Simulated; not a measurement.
# S on a two-dimensional sheet of CdTe of the honeycomb type: a line through an energy map

One line of a two-coordinate grid on S on a two-dimensional sheet of CdTe of the honeycomb type (2 atoms of substrate and one adsorbate in a 1 × 1 cell): height of S3 above the plane of Cd1 is varied, at position of S3 along the long diagonal of the hexagonal surface cell, from above Cd1 = 5.4 Å.

Program: an electronic-structure code. Level of theory: DFT PBE+D3(BJ), scalar-relativistic, plane waves, PAW. These are calculated values, not measurements.

19 further runs of the same task are left out: 19 set aside as unsound or not needed.

## 1. The system as given

Symmetry: P3m1, No. 156, trigonal system. The conventional cell has a = 4.680 Å, b = 4.680 Å, c = 17.530 Å, α = 90.00°, β = 90.00°, γ = 120.00°. Cd (site symmetry 3m) has 3 S at 2.72 Å and 3 Te at 2.75 Å as nearest neighbours. Te (site symmetry 3m) has 3 S at 2.71 Å and 3 Cd at 2.75 Å as nearest neighbours. Around S (site symmetry 3m) lie 3 Te at 2.71 Å and 3 Cd at 2.72 Å.

Structure file:

```cif
data_structure
_symmetry_space_group_name_H-M 'P 1'
_symmetry_Int_Tables_number 1
_cell_length_a 4.6795
_cell_length_b 4.6795
_cell_length_c 17.5299
_cell_angle_alpha 90.000
_cell_angle_beta 90.000
_cell_angle_gamma 120.000
_cell_volume 332.44
loop_
_atom_site_label
_atom_site_type_symbol
_atom_site_fract_x
_atom_site_fract_y
_atom_site_fract_z
_atom_site_occupancy
Cd1 Cd 0.33333 0.66667 0.25841 1
Te1 Te 0.66667 0.33333 0.22818 1
S1 S 0.00000 0.00000 0.24130 1
```

This is the geometry of the first run shown, built on a cell relaxed beforehand with the same method.

## 2. Plan of the line

Atoms count from 1 in the order of the input.

S is moved along a line over the surface and along the normal, above a rigid substrate.

The axes are (1) position of S3 along the long diagonal of the hexagonal surface cell, from above Cd1: 9 values from 0.0 to 7.2 Å, periodic; (2) height of S3 above the plane of Cd1: 8 values from −0.30 to 4.25 Å.

Nothing else is relaxed. Points are written as (first, second).

## 3. Grid point (5.4 Å, −0.30 Å)

A dipole layer in the vacuum cancels the field that periodic copies would set up if the slab's two faces differ.

input.yaml

```yaml
crystal:
  lattice:
    - [4.6795476115, 0.0, 0.0]
    - [-2.3397738057, 4.0526071098, 0.0]
    - [0.0, 0.0, 17.5299487558]
  atoms:
    - { symbol: Cd, position: [0.3333333333, 0.6666666667, 0.2584119793] }
    - { symbol: Te, position: [0.6666666667, 0.3333333333, 0.2281809294] }
    - { symbol: S, position: [1.0, 0.0, 0.2412984096], spin: 2.0 }
basis:
  ecutwfc: 420
kpoints:
  mp_grid: { grid: [6, 6, 1] }
hamiltonian:
  xc: pbe
  pseudopotentials: { kind: paw, paw: { folder: soft_1 } }
  dispersion: d3bj
scf:
  occupations: { method: gaussian, width: 0.05 }
output:
  forces: true
  eigenvalues: true
  populations: true
magnetization:
  spin_polarized: true
efield:
  axis: 3
  dipole_correction: true
  ramp_width: 0.04
```

The run is started by

```
dft run input.yaml --threads 1 --pin off --max-ram 3072MiB --backend cpu --events-out ev --progress --plain --runs-dir out
```

The log of the run (excerpt; [...] marks lines left out):

```text
Warning: RAYON_NUM_THREADS=1 ignored (pool sized by the plan → 1); use --threads N
[...]
Pseudopotentials: kind: paw
Pseudopotential: Cd, paw, valence charge 20, recommended cutoff 420 eV (normal), <dir>
Pseudopotential: Te, paw, valence charge 16, recommended cutoff 420 eV (normal), <dir>
Pseudopotential: S, paw, valence charge 6, recommended cutoff 420 eV (normal), <dir>
Functional definition: PBE
[...]
Crystal: 3 atoms, lattice volume = 332.444 Å³
Basis set: ecut = 420 eV, 6473 PW (Γ), exchange–correlation on 64×64×240 points (8 copies of the dense FFT grid, shifted against one another)
Bands: 27, of which v1, the nominal top of the filled ones, is band 21 counted from 1 (20 counted from 0)
Symmetry: 6 space group operations
k-points: 7 of 36 (time reversal used)
[...]
Starting moments: Σ|m| = 2 μB on 1 of 3 sites
[...]
SCF iter   1: F=—  HF=-16135.547710 eV  |F-HF|=—  |Δ(HF+E_count)|=         —  Δρ=1.81e-2 (↑1.01e-2 ↓1.81e-2)  dr2=1.82e0  dr2_m=4.80e-1  M=0.389 μB ∫|m|=0.511 μB  β_m=0.30  ethr=3.10e-3  p=0.000 e·Å  D=1.18e-6 V/Å  ΔV_dip=-0.00 eV  dr2_dipole=2.35e-2  V_vac-E_F(+/−)=5.12/5.12 eV  [...]
spin=Collinear: Resta preconditioning applied to the charge; magnetization (m = ρ↑ − ρ↓) channel mixes plain (no charge-response kernel on spin).
[...]
spin-set hold released at iteration 7 (site moments contracting): the magnetisation degrees of freedom join the quasi-Newton model from the next iteration; the mixer history was flushed
[...]
this state was not tested for a lower state beside it, because the mixer in use, unlike msr1, does not test its closes by its own steps (another_mixer; see scf.mixing.algorithm and scf.lower_state_search)
SCF converged after 16 iterations
Magnetization: 0.1587 μB (21.0794 up, 20.9206 down)
Absolute magnetization: 0.1717 μB (∫|ρ↑−ρ↓|, with the PAW one-centre terms)
Spin contamination: 0.0002 ħ² per cell (⟨S²⟩ above its minimum at these occupations)
Per-site moments (μB) at R_I (Å): [(-0.001220337718763961, 1.121316483737538), (0.04146528435234034, 1.1184962446517508), (0.062192784894170204, 1.1184962446517508)]
Free energy (F): -16135.634024 eV
[...]
E sigma→0 (E₀):  -16135.633693 eV
Entropy (-TS):   -0.000663 eV (-0.221 meV/atom)
Fermi energy:    -1.318603 eV
Dipole field:    D = 0.038089 V/Å  (p = 0.069977 e·Å, saw-weighted, corrected)
Work function:   Φ+ = 4.1723 eV   Φ− = 4.8400 eV
Levels:          The Fermi level and band energies are counted from a zero that moves with the ramp; work functions are not
[...]
--- Forces (eV/Å), atoms counted from 1 ---
  atom   1  Cd     0.00000000     0.00000000     0.41846364
  atom   2  Te    -0.00000000    -0.00000000    -0.32454931
  atom   3  S     -0.00000000     0.00000000    -0.09392182
[...]
--- Band table (eV; the first three rows and the last of 14) ---
[...]
--- Löwdin populations: 3 sites ---
  site symbol       q [e]    m [muB]
     0     Cd     18.8864    -0.0028
     1     Te     16.1695     0.0883
     2      S      6.6063     0.0751
  spilling = 0.008042 (of n_electrons = 42.000000)
```

Run time: 23 s. Hardware: 1 thread of Arm Neoverse V2, shared host; peak memory 0.5 GiB.

From the log: work function 4.17 eV (top face), 4.84 eV (bottom face); dipole along +c 0.070 e·Å per cell.

## 4. Point (5.4 Å, 0.44 Å)

Edit input.yaml of step 3 so:

```diff
@@ -8,3 +8,3 @@
     - { symbol: Te, position: [0.6666666667, 0.3333333333, 0.2281809294] }
-    - { symbol: S, position: [1.0, 0.0, 0.2412984096], spin: 2.0 }
+    - { symbol: S, position: [1.0, 0.0, 0.2835118816], spin: 2.0 }
 basis:
```

The run is started by

```
dft run input.yaml --threads 1 --pin off --max-ram 3072MiB --backend cpu --events-out ev --progress --plain --runs-dir out
```

The log of the run (excerpt; [...] marks lines left out):

```text
Warning: RAYON_NUM_THREADS=1 ignored (pool sized by the plan → 1); use --threads N
[...]
[... 5 set-up lines as earlier in the session ...]
[...]
Crystal: 3 atoms, lattice volume = 332.444 Å³
Basis set: ecut = 420 eV, 6473 PW (Γ), exchange–correlation on 64×64×240 points (8 copies of the dense FFT grid, shifted against one another)
Bands: 27, of which v1, the nominal top of the filled ones, is band 21 counted from 1 (20 counted from 0)
[... 1 set-up line as earlier in the session ...]
k-points: 7 of 36 (time reversal used)
[...]
Starting moments: Σ|m| = 2 μB on 1 of 3 sites
[...]
Per-site moments (μB) at R_I (Å): [(0.0170619918292107, 1.1291496111581976), (0.06435897339854577, 1.1357042936235566), (0.14054976633663685, 1.1291496111581976)]
Free energy (F): -16135.675415 eV
[...]
E sigma→0 (E₀):  -16135.672364 eV
Entropy (-TS):   -0.006102 eV (-2.034 meV/atom)
Fermi energy:    -1.388734 eV
Dipole field:    D = -0.011633 V/Å  (p = -0.021373 e·Å, saw-weighted, corrected)
Work function:   Φ+ = 4.7519 eV   Φ− = 4.5480 eV
Levels:          The Fermi level and band energies are counted from a zero that moves with the ramp; work functions are not
[...]
--- Forces (eV/Å), atoms counted from 1 ---
  atom   1  Cd    -0.00000000    -0.00000000     0.20897592
  atom   2  Te     0.00000000     0.00000000    -0.44994796
  atom   3  S      0.00000000     0.00000000     0.24096832
[...]
--- Band table (eV; the first three rows and the last of 14) ---
[...]
--- Löwdin populations: 3 sites ---
  site symbol       q [e]    m [muB]
     0     Cd     18.8383     0.0164
     1     Te     16.1695     0.1230
     2      S      6.6590     0.1773
  spilling = 0.007933 (of n_electrons = 42.000000)
```

Run time: 22 s. Hardware: 1 thread of Arm Neoverse V2, shared host; peak memory 0.49 GiB.

This gives work function 4.75 eV (top face), 4.55 eV (bottom face); dipole along +c -0.021 e·Å per cell.

## 5. Grid point (5.4 Å, 1.18 Å)

Edit input.yaml of step 4 so:

```diff
@@ -8,3 +8,3 @@
     - { symbol: Te, position: [0.6666666667, 0.3333333333, 0.2281809294] }
-    - { symbol: S, position: [1.0, 0.0, 0.2835118816], spin: 2.0 }
+    - { symbol: S, position: [1.0, 0.0, 0.3257253535], spin: 2.0 }
 basis:
```

The run is started by

```
dft run input.yaml --threads 1 --pin off --max-ram 3072MiB --backend cpu --events-out ev --progress --plain --runs-dir out
```

The log of the run (excerpt; [...] marks lines left out):

```text
[...]
this state was not tested for a lower state beside it, because the mixer in use, unlike msr1, does not test its closes by its own steps (another_mixer; see scf.mixing.algorithm and scf.lower_state_search)
SCF converged after 21 iterations
Magnetization: 0.8661 μB (21.4331 up, 20.5669 down)
Absolute magnetization: 0.8799 μB (∫|ρ↑−ρ↓|, with the PAW one-centre terms)
Spin contamination: 0.0019 ħ² per cell (⟨S²⟩ above its minimum at these occupations)
Per-site moments (μB) at R_I (Å): [(0.014921453488843895, 1.1357042936235566), (0.2143199478444468, 1.1357042936235566), (0.3685860942668706, 1.2161258803420325)]
Free energy (F): -16135.670723 eV
[...]
E sigma→0 (E₀):  -16135.668232 eV
Entropy (-TS):   -0.004981 eV (-1.660 meV/atom)
Fermi energy:    -2.062880 eV
Dipole field:    D = -0.071167 V/Å  (p = -0.130748 e·Å, saw-weighted, corrected)
Work function:   Φ+ = 5.9756 eV   Φ− = 4.7280 eV
Levels:          The Fermi level and band energies are counted from a zero that moves with the ramp; work functions are not
[...]
--- Forces (eV/Å), atoms counted from 1 ---
  atom   1  Cd     0.00000000    -0.00000000     0.66557744
  atom   2  Te    -0.00000000     0.00000000    -0.26226121
  atom   3  S      0.00000000     0.00000000    -0.40330529
[...]
--- Band table (eV; the first three rows and the last of 14) ---
[...]
--- Löwdin populations: 3 sites ---
  site symbol       q [e]    m [muB]
     0     Cd     18.8134    -0.0039
     1     Te     16.3002     0.4116
     2      S      6.5976     0.4540
  spilling = 0.006877 (of n_electrons = 42.000000)
```

Wall time 25 s (1 thread of Arm Neoverse V2, shared host); peak memory 0.5 GiB.

Read from this run: work function 5.98 eV (top face), 4.73 eV (bottom face); dipole along +c -0.131 e·Å per cell.

(Continued in part 2 of 2.)
